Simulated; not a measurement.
# Al3FeSi2: from a guess to a relaxed structure, part 3 of 4

Where does this trial cell of Al3FeSi2 go when cell and atoms are let free?

DFT PBE, scalar-relativistic, plane waves, PAW.

### 4 Final relaxation

The end of the coarse run is made exact in the group found at a tolerance of 0.06 Å and reduced to its primitive cell.

File input.yaml:

```yaml
crystal:
  lattice:
    - [4.0330500057, 0.0, 0.0]
    - [-2.0165250028, 3.4927237596, 0.0]
    - [0.0, 0.0, 10.0195489019]
  atoms:
    - { symbol: Al, position: [0.6666666667, 0.3333333333, 0.7574365837] }
    - { symbol: Al, position: [0.6666666667, 0.3333333333, 0.2425634163] }
    - { symbol: Al, position: [0.6666666667, 0.3333333333, 0.5] }
    - { symbol: Fe, position: [0.3333333333, 0.6666666667, 0.0], spin: -0.97 }
    - { symbol: Si, position: [0.6666666667, 0.3333333333, 0.0] }
    - { symbol: Si, position: [0.0, 0.0, 0.0] }
basis:
  ecutwfc: 420
kpoints:
  mp_grid: { grid: [12, 12, 4] }
hamiltonian:
  xc: pbe
scf:
  occupations: { method: gaussian, width: 0.1 }
output:
  forces: true
  stress: true
  eigenvalues: true
  populations: true
magnetization:
  spin_polarized: true
relax:
  adjacent_minimum: "off"
  f_tol: 0.01
  max_steps: 80
  cell: { stress_tol: 0.05 }
```

On the command line:

```
> dft run input.yaml --threads 1 --pin off --max-ram 2560MiB --backend cpu --events-out ev --progress --plain --runs-dir out
```

What it wrote:

```text
Warning: RAYON_NUM_THREADS=1 ignored (pool sized by the plan → 1); use --threads N
Engine: dft, aarch64-unknown-linux-gnu
Pseudopotentials: kind: paw
Pseudopotential: Al, paw, valence charge 3, recommended cutoff 420 eV (normal), Al.paw
Pseudopotential: Fe, paw, valence charge 16, recommended cutoff 420 eV (normal), Fe.paw
Pseudopotential: Si, paw, valence charge 4, recommended cutoff 420 eV (normal), Si.paw
Functional definition: PBE
  parameter kappa = 0.804
  parameter beta = 0.06672455060314922
  exchange = pbe_x(kappa = kappa, mu = beta*pi^2/3)
  correlation = pbe_c(beta = beta)
Crystal: 6 atoms, lattice volume = 141.139 Å³
Basis set: ecut = 420 eV, 2793 PW (Γ), exchange–correlation on 54×54×144 points (8 copies of the dense FFT grid, shifted against one another)
Bands: 23, of which v1, the nominal top of the filled ones, is band 17 counted from 1 (16 counted from 0)
Symmetry: 12 space group operations
Space group: P-6m2 (ITA 187), of the structure as read, at distance tolerance 5.2e-5 Å
Magnetic group: BNS 187.209 (UNI 1439), of the structure as read, at distance tolerance 5.2e-5 Å
k-points: 57 of 576 (time reversal used)
Non-local potential: Al, projectors of the file, l = 0: 2, l = 1: 2, l = 2: 1
Non-local potential: Fe, projectors of the file, l = 0: 3, l = 1: 2, l = 2: 3, l = 3: 1
Non-local potential: Si, projectors of the file, l = 0: 2, l = 1: 2, l = 2: 2
PAW form: soft (Blöchl's): semilocal exchange-correlation on the pseudo side does not see the compensation charge
PAW one-centre angular grid: Al, 110 points (default); XC on 64 Gauss nodes
PAW one-centre angular grid: Fe, 590 points (default); XC on 64 Gauss nodes
PAW one-centre angular grid: Si, 110 points (default); XC on 64 Gauss nodes
Initial density: superposition of atomic densities (chi_scale 0.1, normalization cell)
Starting moments: Σ|m| = 0.97 μB on 1 of 6 sites
Initial wavefunctions: pseudopotential atomic-orbital guess
Functional: x = pbe(κ = 0.804, μ = 0.2195149727645171), c = pbe(β = 0.06672455060314922)
SCF iter   1: F=—  HF=-7360.901729 eV  |F-HF|=—  |Δ(HF+E_count)|=         —  Δρ=2.23e-2 (↑2.23e-2 ↓2.22e-2)  dr2=1.77e1  dr2_m=6.05e-2  M=-0.942 μB ∫|m|=1.113 μB  β_m=0.30  ethr=3.10e-3  ⟨swp⟩=7.3  Hψ=15493  notcnv=0
Mixer restart at iter 1: flushing history
preconditioner: auto → Kerker (q_TF=auto, 2.141 Å⁻¹)  [metal: Δε(μ)=0.008 eV  Ē_g=6.181 eV  σ=0.100 eV  W_gap=0.05  n_scr=24 (ndim 8)  ℏωp=15.6 eV  f_vac=0.000  D(μ)=3.86/eV (n_scr^D=36)]
spin=Collinear: Kerker preconditioning applied to the charge; magnetization (m = ρ↑ − ρ↓) channel mixes plain (no charge-response kernel on spin).
SCF iter   2: F=—  HF=-7360.453486 eV  |F-HF|=—  |Δ(HF+E_count)|=   4.48e-1  Δρ=1.75e-2 (↑1.67e-2 ↓1.75e-2)  dr2=1.19e1  dr2_m=3.08e-2  M=-0.924 μB ∫|m|=1.123 μB  β_m=0.57  ethr=3.10e-3  ⟨swp⟩=2.2  Hψ=3915  notcnv=0  defer=112
SCF iter   3: F=—  HF=-7360.745874 eV  |F-HF|=—  |Δ(HF+E_count)|=   2.92e-1  Δρ=3.66e-2 (↑3.07e-2 ↓3.66e-2)  dr2=4.47e0  dr2_m=1.34e-2  M=-0.877 μB ∫|m|=1.172 μB  β_m=0.46  ethr=3.10e-3  ⟨swp⟩=4.5  Hψ=7403  notcnv=0  defer=145
SCF iter   4: F=—  HF=-7360.222265 eV  |F-HF|=—  |Δ(HF+E_count)|=   5.24e-1  Δρ=4.67e-3 (↑3.91e-3 ↓4.67e-3)  dr2=1.07e-1  dr2_m=1.82e-3  M=-0.904 μB ∫|m|=1.199 μB  β_m=0.62  ethr=3.10e-3  ⟨swp⟩=2.9  Hψ=6209  notcnv=0  defer=125
SCF iter   5: F=—  HF=-7360.300478 eV  |F-HF|=—  |Δ(HF+E_count)|=         —  Δρ=4.45e-3 (↑4.45e-3 ↓1.50e-3)  dr2=6.10e-2  dr2_m=4.41e-3  M=-0.963 μB ∫|m|=1.258 μB  β_m=0.62  ethr=3.25e-4  ⟨swp⟩=2.5  Hψ=4880  notcnv=0  defer=128
SCF iter   6: F=—  HF=-7360.304765 eV  |F-HF|=—  |Δ(HF+E_count)|=   4.29e-3  Δρ=4.42e-3 (↑4.42e-3 ↓9.52e-4)  dr2=4.37e-2  dr2_m=4.76e-3  M=-0.990 μB ∫|m|=1.312 μB  β_m=0.30  ethr=1.85e-4  ⟨swp⟩=1.2  Hψ=2693  notcnv=0  defer=125
SCF iter   7: F=—  HF=-7360.330321 eV  |F-HF|=—  |Δ(HF+E_count)|=   2.56e-2  Δρ=2.98e-3 (↑1.06e-3 ↓2.98e-3)  dr2=1.42e-2  dr2_m=2.42e-3  M=-1.014 μB ∫|m|=1.343 μB  β_m=0.67  ethr=1.33e-4  ⟨swp⟩=2.2  Hψ=4579  notcnv=0  defer=124
SCF iter   8: F=—  HF=-7360.329612 eV  |F-HF|=—  |Δ(HF+E_count)|=   7.09e-4  Δρ=1.48e-3 (↑7.77e-4 ↓1.48e-3)  dr2=7.06e-3  dr2_m=1.72e-4  M=-1.040 μB ∫|m|=1.389 μB  β_m=0.69  ethr=4.31e-5  ⟨swp⟩=1.2  Hψ=3306  notcnv=0  defer=118
SCF iter   9: F=—  HF=-7360.328826 eV  |F-HF|=—  |Δ(HF+E_count)|=   7.86e-4  Δρ=2.54e-4 (↑1.17e-4 ↓2.54e-4)  dr2=1.96e-4  dr2_m=9.53e-6  M=-1.046 μB ∫|m|=1.404 μB  β_m=0.85  ethr=2.14e-5  ⟨swp⟩=2.0  Hψ=2936  notcnv=0  defer=118
SCF iter  10: F=—  HF=-7360.328816 eV  |F-HF|=—  |Δ(HF+E_count)|=   1.07e-5  Δρ=3.87e-5 (↑1.16e-5 ↓3.87e-5)  dr2=6.10e-6  dr2_m=4.28e-7  M=-1.048 μB ∫|m|=1.409 μB  β_m=0.92  ethr=5.94e-7  ⟨swp⟩=1.5  Hψ=2923  notcnv=0  defer=118
SCF iter  11: F=—  HF=-7360.328855 eV  |F-HF|=—  |Δ(HF+E_count)|=   3.95e-5  Δρ=5.94e-6 (↑5.56e-6 ↓5.94e-6)  dr2=2.97e-7  dr2_m=2.12e-8  M=-1.048 μB ∫|m|=1.410 μB  β_m=0.96  ethr=1.85e-8  ⟨swp⟩=2.3  Hψ=3828  notcnv=0  defer=118
SCF iter  12: F=—  HF=-7360.328855 eV  |F-HF|=—  |Δ(HF+E_count)|=   4.81e-8  Δρ=1.91e-6 (↑1.91e-6 ↓1.01e-6)  dr2=9.21e-9  dr2_m=1.28e-9  M=-1.048 μB ∫|m|=1.410 μB  β_m=0.98  ethr=9.01e-10  ⟨swp⟩=2.3  Hψ=3957  notcnv=0  defer=118
SCF iter  13: F=-7360.328855 eV  HF=-7360.328855 eV  |F-HF|=3.64e-11  |Δ(HF+E_count)|=   5.56e-9  Δρ=4.07e-7 (↑4.07e-7 ↓3.00e-7)  dr2=9.46e-10  dr2_m=1.55e-11  M=-1.048 μB ∫|m|=1.410 μB  ethr=2.79e-11  ⟨swp⟩=8.0  Hψ=12851  notcnv=0
the search or the solves at the SCF's close seem to have found levels that the self-consistency loop had missed (the run counts 1). By its estimate they hold under 1e-12 electrons; where the run keeps them, the occupations were computed again with them
SCF 1 converged in 13 iterations: F = -7360.328855 eV  dr2 = 9.46e-10
relax step   1: F+E_penalty+E_count = -7360.32885512 eV  Δ(F+E_penalty+E_count) = +0.000e0 eV  max|allowed force component| = 1.211e-1 eV/Å  Δτ_max = 0.0000 Å  P = -0.306 GPa  Ω = 141.139 Å³  (13 SCF iters, dr2 threshold 1.00e-7 eV, accepted)
[... 18 lines left out ...]
relax step   2: F+E_penalty+E_count = -7360.33259849 eV  Δ(F+E_penalty+E_count) = -3.743e-3 eV  max|allowed force component| = 4.134e-2 eV/Å  Δτ_max = 0.0091 Å  P = -0.202 GPa  Ω = 140.776 Å³  energy of the carried Pulay correction = +6.778e-5 eV  (9 SCF iters, dr2 threshold 6.00e-7 eV, accepted)
[... 16 lines left out ...]
relax step   3: F+E_penalty+E_count = -7360.33594928 eV  Δ(F+E_penalty+E_count) = -3.351e-3 eV  max|allowed force component| = 3.892e-3 eV/Å  Δτ_max = 0.0067 Å  P = +0.133 GPa  Ω = 139.936 Å³  energy of the carried Pulay correction = +2.253e-4 eV  (10 SCF iters, dr2 threshold 5.88e-7 eV, accepted)
[... 13 lines left out ...]
relax step   4: F+E_penalty+E_count = -7360.33644375 eV  Δ(F+E_penalty+E_count) = -4.945e-4 eV  max|allowed force component| = 8.318e-3 eV/Å  Δτ_max = 0.0010 Å  P = -0.066 GPa  Ω = 140.521 Å³  energy of the carried Pulay correction = +1.155e-4 eV  (8 SCF iters, dr2 threshold 2.80e-7 eV, accepted)
[... 13 lines left out ...]
relax step   5: F+E_penalty+E_count = -7360.33654062 eV  Δ(F+E_penalty+E_count) = -9.687e-5 eV  max|allowed force component| = 2.183e-4 eV/Å  Δτ_max = 0.0005 Å  P = +0.004 GPa  Ω = 140.368 Å³  energy of the carried Pulay correction = +1.443e-4 eV  (8 SCF iters, dr2 threshold 2.30e-8 eV, accepted)
[... 16 lines left out ...]
relax step   6: F+E_penalty+E_count = -7360.33642690 eV  Δ(F+E_penalty+E_count) = +1.137e-4 eV  max|allowed force component| = 1.351e-4 eV/Å  Δτ_max = 0.0000 Å  P = +0.003 GPa  Ω = 140.368 Å³  stress off target by 6.91e-3 GPa  SCF on the basis re-selected at this cell (its energy is not comparable with the rows above)  (10 SCF iters)
basis re-selected at this cell: Δ(F+E_penalty+E_count) = +1.137e-4 eV, ΔP = -0.001 GPa vs the last step (what re-selecting the basis moved, of the pressure what is left beyond the Pulay correction that the steps carried, after the strain that the cell walked since its last selection, with what the two solves' SCF thresholds leave and, on support functions, any second-order correction that the steps lacked; it is no measure of the basis error at this ecutwfc). This SCF's stress stands 6.91e-3 GPa from its target on what of the cell is left free (relax.cell.stress_tol is 5.00e-2 GPa) and its largest allowed force component is 1.35e-4 eV/Å (relax.f_tol is 1.00e-2 eV/Å): within both
SCF converged after 10 iterations
Magnetization: -1.0595 μB (15.9703 up, 17.0297 down)
Absolute magnetization: 1.3635 μB (∫|ρ↑−ρ↓|, with the PAW one-centre terms)
Spin contamination: 0.1253 ħ² per cell (⟨S²⟩ above its minimum at these occupations)
Per-site moments (μB) at R_I (Å): [(-0.022385434497225114, 1.0186803147245764), (-0.022385434497224976, 1.0186803147245758), (-0.019395364414838866, 1.0671021604354323), (-0.9895144340540131, 0.9534410620799105), (0.01577472446805301, 0.9534410620799105), (0.027067235989532472, 0.9534410620799105)]
Free energy (F): -7360.336427 eV
Harris-Foulkes:  -7360.336427 eV  (|F-HF|=2.73e-12)
Internal energy: -7360.313329 eV  (E = F + TS)
E sigma→0 (E₀):  -7360.324878 eV
Entropy (-TS):   -0.023098 eV (-3.850 meV/atom)
Fermi energy:    5.241439 eV
--- Per-component energies (eV) ---
  E_band       = -415.362923
  E_kinetic    = 499.690471
  E_local      = -6431.802974  (includes V_loc(G=0)·N_el)
  E_nonlocal   = 300.202682
  E_hartree    = 2928.958462
  E_xc         = -343.791001
  E_vxc        = -327.222003  (∫ρ·V_xc dr)
  E_paw        = -3792.934559  (= ΣΔE_a)
  E_vpaw       = -314.149064  (= ΣTr[D̂ρ^β])
  E_aug_tail   = 0.000927  (compensation charges beyond the density's cutoff)
  E_ewald      = -520.637337
  E_smearing   = -0.023098  (= −TS)
  E_closure    = -0.000000  (closes the sum)
  Σ components = -7360.336427   (vs F -7360.336427, Δ=0.00e0)
--- Forces (eV/Å), atoms counted from 1 ---
  atom   1  Al    -0.00000000    -0.00000000    -0.00013511
  atom   2  Al    -0.00000000    -0.00000000     0.00013511
  atom   3  Al     0.00000000     0.00000000     0.00000000
  atom   4  Fe     0.00000000    -0.00000000     0.00000000
  atom   5  Si    -0.00000000     0.00000000     0.00000000
  atom   6  Si     0.00000000    -0.00000000     0.00000000
  max |Σ_I F_I| component: 9.83e-17 eV/Å
--- Stress (GPa, compression-positive) ---
        0.000824       0.000000       0.000000
        0.000000       0.000824      -0.000000
        0.000000      -0.000000       0.006906
  P = ⅓ Tr σ = 0.0029 GPa (0.029 kbar)
--- Band table (eV; the first three rows and the last of 114) ---
  k-point 0 ↑: bands = ["-80.8587", "-47.1280", "-47.1280", "-46.7029", "-7.4939", "-1.8606", "-1.4769", "0.3229", "0.3229", "1.7469", "1.9420", "4.4282", "4.5832", "4.5832", "5.5342", "5.6374", "5.6374", "7.5457", "7.5457", "8.1845", "8.3838", "8.7822", "8.7822"]
  k-point 1 ↑: bands = ["-80.8587", "-47.1280", "-47.1280", "-46.7029", "-7.4937", "-2.0725", "-1.0440", "0.3229", "0.3229", "0.7314", "2.9986", "4.4593", "4.5831", "4.5831", "5.3951", "5.6381", "5.6381", "7.3460", "7.5532", "7.5532", "8.3739", "8.4630", "8.4630"]
  k-point 2 ↑: bands = ["-80.8587", "-47.1280", "-47.1280", "-46.7029", "-7.4934", "-2.1841", "-0.3983", "-0.1037", "0.3229", "0.3229", "3.6619", "4.5830", "4.5830", "4.6247", "5.0099", "5.6387", "5.6387", "6.8374", "7.5615", "7.5615", "8.3392", "8.3392", "8.3672"]
  k-point 56 ↓: bands = ["-82.0036", "-48.1680", "-48.0742", "-48.0742", "-4.5767", "-3.9619", "-1.4076", "-0.4016", "1.1594", "1.7788", "1.8864", "3.0113", "3.1130", "3.4719", "3.7792", "4.3703", "4.4788", "5.5098", "5.6891", "5.8100", "6.2089", "6.4713", "7.5280"]
--- Relaxed structure (5 steps of the walk, 5 accepted, 1 SCFs on fresh bases) ---
  F+E_penalty+E_count = -7360.33642690 eV   max|allowed force component| = 1.351e-4 eV/Å   (the final SCF, on the basis selected at the relaxed cell)
  cell:  # Å, volume = 140.3676 Å³
    - [4.003414209805667, -2.8655319241936607e-11, 1.2432090842143474e-35]
    - [-2.001707104878017, 3.46705840757764, -1.6982551912369733e-35]
    - [3.088579163908521e-35, -3.088579163908521e-35, 10.112884728048524]
  atoms:
    - { symbol: Al, position: [0.6666666666666665, 0.3333333333333333, 0.7558037986088579] }
    - { symbol: Al, position: [0.6666666666666665, 0.3333333333333333, 0.24419620139114193] }
    - { symbol: Al, position: [0.6666666666666665, 0.3333333333333333, 0.49999999999999994] }
    - { symbol: Fe, position: [0.3333333333333334, 0.6666666666666667, -1.4427824154570572e-20] }
    - { symbol: Si, position: [0.6666666666666665, 0.3333333333333333, -1.4427824154570572e-20] }
    - { symbol: Si, position: [6.681897834708556e-18, -8.635067969019558e-17, -1.4427824154570572e-20] }
--- Löwdin populations: 6 sites ---
  site symbol       q [e]    m [muB]
     0     Al      2.9446    -0.0294
     1     Al      2.9446    -0.0294
     2     Al      3.0278    -0.0494
     3     Fe     15.6741    -1.0336
     4     Si      4.0741     0.0076
     5     Si      3.8933     0.0427
  spilling = 0.013383 (of n_electrons = 33.000000)
```

Run time: 4.7 min. Hardware: 1 thread of Arm Neoverse V2, shared host; peak memory 0.58 GiB.

Relaxation path:

| step | E - E(step 1) (eV/cell) | largest force component (eV/Å) | pressure (GPa) | volume (Å³) |
| --- | --- | --- | --- | --- |
| 1 | 0.0000 | 0.1211 | -0.31 | 141.14 |
| 2 | -0.0037 | 0.0413 | -0.20 | 140.78 |
| 3 | -0.0071 | 0.0039 | 0.13 | 139.94 |
| 4 | -0.0076 | 0.0083 | -0.07 | 140.52 |
| 5 | -0.0077 | 0.0002 | 0.00 | 140.37 |
| 6 | -0.0076 | 0.0001 | 0.00 | 140.37 |

Step 1 is the start. Step 6 repeats the geometry before it on a plane-wave basis chosen anew for that cell, so its energy need not be comparable with the rows above.

|  | before | after | change |
| --- | --- | --- | --- |
| a (Å) | 4.033 | 4.003 | -0.7 % |
| b (Å) | 4.033 | 4.003 | -0.7 % |
| c (Å) | 10.020 | 10.113 | +0.9 % |
| volume (Å³/atom) | 23.52 | 23.39 | -0.5 % |
| shortest distance (Å) | 2.328 | 2.311 | -0.7 % |
| space group (0.01 Å) | P-6m2 | P-6m2 | same |

The run keeps the 12 symmetry operations of the start, so it could not have lowered the symmetry.

By site:

| atom | moment in the atom's sphere (μB) | Löwdin electrons |
| --- | --- | --- |
| Al1 | -0.02 | 2.94 |
| Al2 | -0.02 | 2.94 |
| Al3 | -0.02 | 3.03 |
| Fe4 | -0.99 | 15.67 |
| Si5 | 0.02 | 4.07 |
| Si6 | 0.03 | 3.89 |

The Löwdin counts miss 0.44 of the 33 electrons, which the atomic orbitals do not span, so they are no charges.

[end of part 3 of 4]
